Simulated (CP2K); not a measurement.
# AlNH3OF (SMILES [NH2][Al]([OH])[F]) at BLYP-D3(BJ)/DZVP-MOLOPT-SR-GTH (core potential)

What is the vertical ionisation energy of AlNH3OF at BLYP-D3(BJ)/DZVP-MOLOPT-SR-GTH (core potential)? 

The results are computed with CP2K 2026.2.

2 further runs of the same task are left out: 2 set aside as unsound or not needed. Runs told in other sessions of the task aren't counted.

### Step 1. The system as given

AlNH3OF has 7 atoms, charge 0, and is taken as a singlet. SMILES: `[NH2][Al]([OH])[F]`. The coordinates come from a PBE0-D4/def2-TZVP relaxation. This is one conformer, not always the lowest.

Bond lengths: N1–Al2 1.755 Å, Al2–O3 1.685 Å, Al2–F4 1.644 Å, N1–H5 1.006 Å, N1–H6 1.006 Å, O3–H7 0.954 Å. Angles: N1–Al2–O3 124.9°, N1–Al2–F4 118.1°, O3–Al2–F4 117.0°, Al2–N1–H5 123.7°, Al2–N1–H6 125.7°, Al2–O3–H7 124.9°, H5–N1–H6 110.6°.

### Step 2. The energy at BLYP-D3(BJ)/DZVP-MOLOPT-SR-GTH (core potential)

molecule.xyz

```xyz
7

N     -0.569800     0.926800    -0.530800
Al    -0.133300    -0.630000     0.151800
O      1.368400    -1.004200     0.819000
F     -1.265600    -1.822100     0.146500
H     -1.473200     1.130200    -0.925100
H      0.029600     1.732300    -0.586700
H      2.105200    -0.401000     0.879500
```

qs.inp

```
&GLOBAL
   PROJECT qs
   RUN_TYPE ENERGY
   PRINT_LEVEL MEDIUM
&END

&FORCE_EVAL
   METHOD QS
   &DFT
      BASIS_SET_FILE_NAME BASIS_MOLOPT
      POTENTIAL_FILE_NAME GTH_POTENTIALS
      &QS
         METHOD GPW
         EPS_DEFAULT 1.0E-10
      &END
      &MGRID
         CUTOFF 400
         REL_CUTOFF 50
         NGRIDS 4
      &END
      ! no periodic images
      &POISSON
         PERIODIC NONE
         POISSON_SOLVER MULTIPOLE
      &END
      &SCF
         SCF_GUESS ATOMIC
         EPS_SCF 1.0E-06
         MAX_SCF 100
         ADDED_MOS 3
         &DIAGONALIZATION
            ALGORITHM STANDARD
         &END
         &MIXING
            METHOD BROYDEN_MIXING
            ALPHA 0.2
            NBUFFER 4
         &END
      &END
      &XC
         &XC_FUNCTIONAL BLYP
         &END
         &VDW_POTENTIAL
            POTENTIAL_TYPE PAIR_POTENTIAL
            &PAIR_POTENTIAL
               TYPE DFTD3(BJ)
               PARAMETER_FILE_NAME dftd3.dat
               REFERENCE_FUNCTIONAL BLYP
               R_CUTOFF 15
            &END
         &END
      &END
      ! extra output
      &PRINT
         &MOMENTS
            PERIODIC F
            REFERENCE COM
            MAX_MOMENT 1
         &END
         &MO ON
            ENERGIES T
            OCCUPATION_NUMBERS T
            NDIGITS 6
            &EACH
               QS_SCF 0
            &END
            ADD_LAST NUMERIC
         &END
         &HIRSHFELD OFF
         &END
      &END
   &END
   ! structure
   &SUBSYS
      &CELL
         ABC 10.6 10.6 8.8
         PERIODIC NONE
      &END
      &TOPOLOGY
         COORD_FILE_NAME molecule.xyz
         COORD_FILE_FORMAT XYZ
         &CENTER_COORDINATES
         &END
      &END
      &KIND N
         BASIS_SET DZVP-MOLOPT-SR-GTH-q5
         POTENTIAL GTH-BLYP-q5
      &END
      &KIND Al
         BASIS_SET DZVP-MOLOPT-SR-GTH-q3
         POTENTIAL GTH-BLYP-q3
      &END
      &KIND O
         BASIS_SET DZVP-MOLOPT-SR-GTH-q6
         POTENTIAL GTH-BLYP-q6
      &END
      &KIND F
         BASIS_SET DZVP-MOLOPT-SR-GTH-q7
         POTENTIAL GTH-BLYP-q7
      &END
      &KIND H
         BASIS_SET DZVP-MOLOPT-SR-GTH-q1
         POTENTIAL GTH-BLYP-q1
      &END
   &END
&END
```

On the command line:

```bash
OMP_NUM_THREADS=1 cp2k.psmp -i qs.inp > qs.out 2>&1
```

What it wrote:

```text
CP2K| version string:                                       CP2K version 2026.2
[...]
 GLOBAL| Method name                                                        CP2K
[...]
 GLOBAL| Run type                                                         ENERGY
[...]
 DFT| Spin restricted Kohn-Sham (RKS) calculation                            RKS
 DFT| Multiplicity                                                             1
[...]
 DFT| Charge                                                                   0
[...]
 FUNCTIONAL| BECKE88:
 FUNCTIONAL| LYP:
[...]
 QS| Method:                                                                 GPW
[...]
 QS| Density cutoff [a.u.]:                                                200.0
[...]
 QS| Relative density cutoff [a.u.]:                                        25.0
[...]
                             - Atoms:                                          7
[...]
                             - Spherical basis functions:                     67
[...]
 Number of electrons:                                                         24
[...]
     1 NoMix/Diag. 0.20E+00    0.9     1.42829453       -53.6119132034 -5.36E+01
[...]
    37 Broy./Diag. 0.20E+00    1.1     0.00000058       -54.1743275897  5.16E-06
  *** SCF run converged in    37 steps ***
[...]
  Overlap energy of the core charge distribution:               0.00000025670552
  Self energy of the core charge distribution:               -141.16447525915149
  Core Hamiltonian energy:                                     40.43974693082821
  Hartree energy:                                              59.21582887232136
  Exchange-correlation energy:                                -12.65797985661357
  Dispersion energy:                                           -0.00744853379275
  Total energy:                                               -54.17432758970271
[...]
                     Mulliken Population Analysis
 #  Atom  Element  Kind  Atomic population                           Net charge
       1     N        1          5.392451                             -0.392451
       2     Al       2          2.012049                              0.987951
       3     O        3          6.456284                             -0.456284
       4     F        4          7.444266                             -0.444266
       5     H        5          0.903814                              0.096186
       6     H        5          0.909236                              0.090764
       7     H        5          0.881899                              0.118101
 # Total charge                             24.000000                  0.000000
[...]
  Dipole moment [Debye]
    X=  0.1085280E+01 Y=  0.2969347E+01 Z= -0.6155877E+00  Total=      3.2208382
 ENERGY| Total FORCE_EVAL ( QS ) energy [hartree]            -54.174327589702706
[...]
```

It took 40 s on 1 thread of Arm Neoverse V1, shared host; peak memory 1.1 GiB.

### Step 3. The doublet cation at the same level

qs.inp

```
&global
   project qs
   run_type ENERGY
   print_level MEDIUM
&end global

&force_eval
   method Quickstep
   &dft
      basis_set_file_name BASIS_MOLOPT
      potential_file_name GTH_POTENTIALS
      charge 1
      multiplicity 2
      spin_polarized T
      &qs
         method GPW
         eps_default 1.0E-10
      &end qs
      &mgrid
         cutoff 400
         rel_cutoff 50
         ngrids 4
      &end mgrid
      &poisson
         periodic NONE
         poisson_solver MULTIPOLE
      &end poisson
      &scf
         scf_guess ATOMIC
         eps_scf 1.0E-05
         max_scf 40
         &ot ON
            minimizer DIIS
            preconditioner FULL_ALL
         &end ot
         &outer_scf
            eps_scf 1.0E-05
            max_scf 2
         &end outer_scf
      &end scf
      &xc
         &xc_functional BLYP
         &end xc_functional
         &vdw_potential
            potential_type PAIR_POTENTIAL
            &pair_potential
               type DFTD3(BJ)
               parameter_file_name dftd3.dat
               reference_functional BLYP
               r_cutoff 15
            &end pair_potential
         &end vdw_potential
      &end xc
      &print
         &moments
            periodic F
            reference COM
            max_moment 1
         &end moments
         &mo_cubes
            nlumo 2
            nhomo -1
            write_cube F
         &end mo_cubes
         &hirshfeld OFF
         &end hirshfeld
      &end print
   &end dft
   &subsys
      &cell
         abc [angstrom] 10.6 10.6 8.8
         periodic NONE
      &end cell
      &coord
         N      4.414200     6.271700     3.892000
         Al     4.850700     4.714900     4.574600
         O      6.352400     4.340700     5.241800
         F      3.718400     3.522800     4.569300
         H      3.510800     6.475100     3.497700
         H      5.013600     7.077200     3.836100
         H      7.089200     4.943900     5.302300
      &end coord
      &kind N
         basis_set DZVP-MOLOPT-SR-GTH-q5
         potential GTH-BLYP-q5
      &end kind
      &kind Al
         basis_set DZVP-MOLOPT-SR-GTH-q3
         potential GTH-BLYP-q3
      &end kind
      &kind O
         basis_set DZVP-MOLOPT-SR-GTH-q6
         potential GTH-BLYP-q6
      &end kind
      &kind F
         basis_set DZVP-MOLOPT-SR-GTH-q7
         potential GTH-BLYP-q7
      &end kind
      &kind H
         basis_set DZVP-MOLOPT-SR-GTH-q1
         potential GTH-BLYP-q1
      &end kind
   &end subsys
&end force_eval
```

On the command line:

```bash
OMP_NUM_THREADS=1 cp2k.psmp -i qs.inp > qs.out 2>&1
```

What it wrote:

```text
CP2K| version string:                                       CP2K version 2026.2
[...]
 GLOBAL| Method name                                                        CP2K
[...]
 GLOBAL| Run type                                                         ENERGY
[...]
 DFT| Spin unrestricted (spin-polarized) Kohn-Sham calculation               UKS
 DFT| Multiplicity                                                             2
[...]
 DFT| Charge                                                                   1
[...]
 FUNCTIONAL| BECKE88:
 FUNCTIONAL| LYP:
[...]
 QS| Method:                                                                 GPW
[...]
 QS| Density cutoff [a.u.]:                                                200.0
[...]
 QS| Relative density cutoff [a.u.]:                                        25.0
[...]
                             - Atoms:                                          7
[...]
                             - Spherical basis functions:                     67
[...]
 Number of electrons:                                                         12
[...]
     1 OT DIIS     0.15E+00    1.7     0.13519118       -50.5118769551 -5.05E+01
[...]
     5 OT DIIS     0.15E+00    1.8     0.00000624       -53.8116943688 -1.06E-07
  *** SCF run converged in     5 steps ***
[...]
  Overlap energy of the core charge distribution:               0.00000025670552
  Self energy of the core charge distribution:               -141.16447525915149
  Core Hamiltonian energy:                                     40.13859919735719
  Hartree energy:                                              59.55964686313938
  Exchange-correlation energy:                                -12.33801689307763
  Dispersion energy:                                           -0.00744853379275
  Total energy:                                               -53.81169436881977
[...]
                     Mulliken Population Analysis
 #  Atom  Element  Kind  Atomic population (alpha,beta) Net charge  Spin moment
       1     N        1         2.911223     2.121054    -0.032278     0.790169
       2     Al       2         0.903834     0.940146     1.156020    -0.036312
       3     O        3         3.275304     3.002643    -0.277946     0.272661
       4     F        4         3.682606     3.675698    -0.358305     0.006908
       5     H        5         0.405533     0.419887     0.174580    -0.014354
       6     H        5         0.409998     0.423834     0.166168    -0.013835
       7     H        5         0.411501     0.416738     0.171761    -0.005236
 # Total charge and spin       12.000000    11.000000     1.000000     1.000000
[...]
  Dipole moment [Debye]
    X=  0.1470218E+01 Y=  0.7355221E+01 Z= -0.1967656E+01  Total=      7.7545141
[...]
 HOMO - LUMO gap [eV] :    0.427230
 ENERGY| Total FORCE_EVAL ( QS ) energy [hartree]            -53.811694368819765
[...]
```

Run time: 87 s. Hardware: 1 thread of Arm Neoverse V1, shared host; peak memory 0.98 GiB.

### Step 4. What came out

At BLYP-D3(BJ)/DZVP-MOLOPT-SR-GTH (core potential):

| quantity | value |
| --- | --- |
| singlet AlNH3OF: total energy | -54.17433 Eh |
| singlet AlNH3OF: dipole moment | 3.22 D |
| singlet AlNH3OF: HOMO energy | -6.13 eV |
| singlet AlNH3OF: LUMO energy | -0.90 eV |
| singlet AlNH3OF: HOMO–LUMO gap | 5.23 eV |
| singlet AlNH3OF: dispersion energy | -19.56 kJ/mol |
| doublet cation: total energy | -53.81169 Eh |
| doublet cation: HOMO energy (highest over α and β) | -13.82 eV |
| doublet cation: LUMO energy (lowest over α and β) | -13.40 eV |
| doublet cation: dispersion energy | -19.56 kJ/mol |
| doublet cation: ⟨S²⟩ | 0.757 |
| vertical ionisation energy (to the doublet cation) | 9.868 eV |

What this shows: The vertical ionisation energy comes to 9.87 eV (952 kJ/mol). The negative HOMO energy of the first species, 6.13 eV, lies 3.73 eV below that difference.
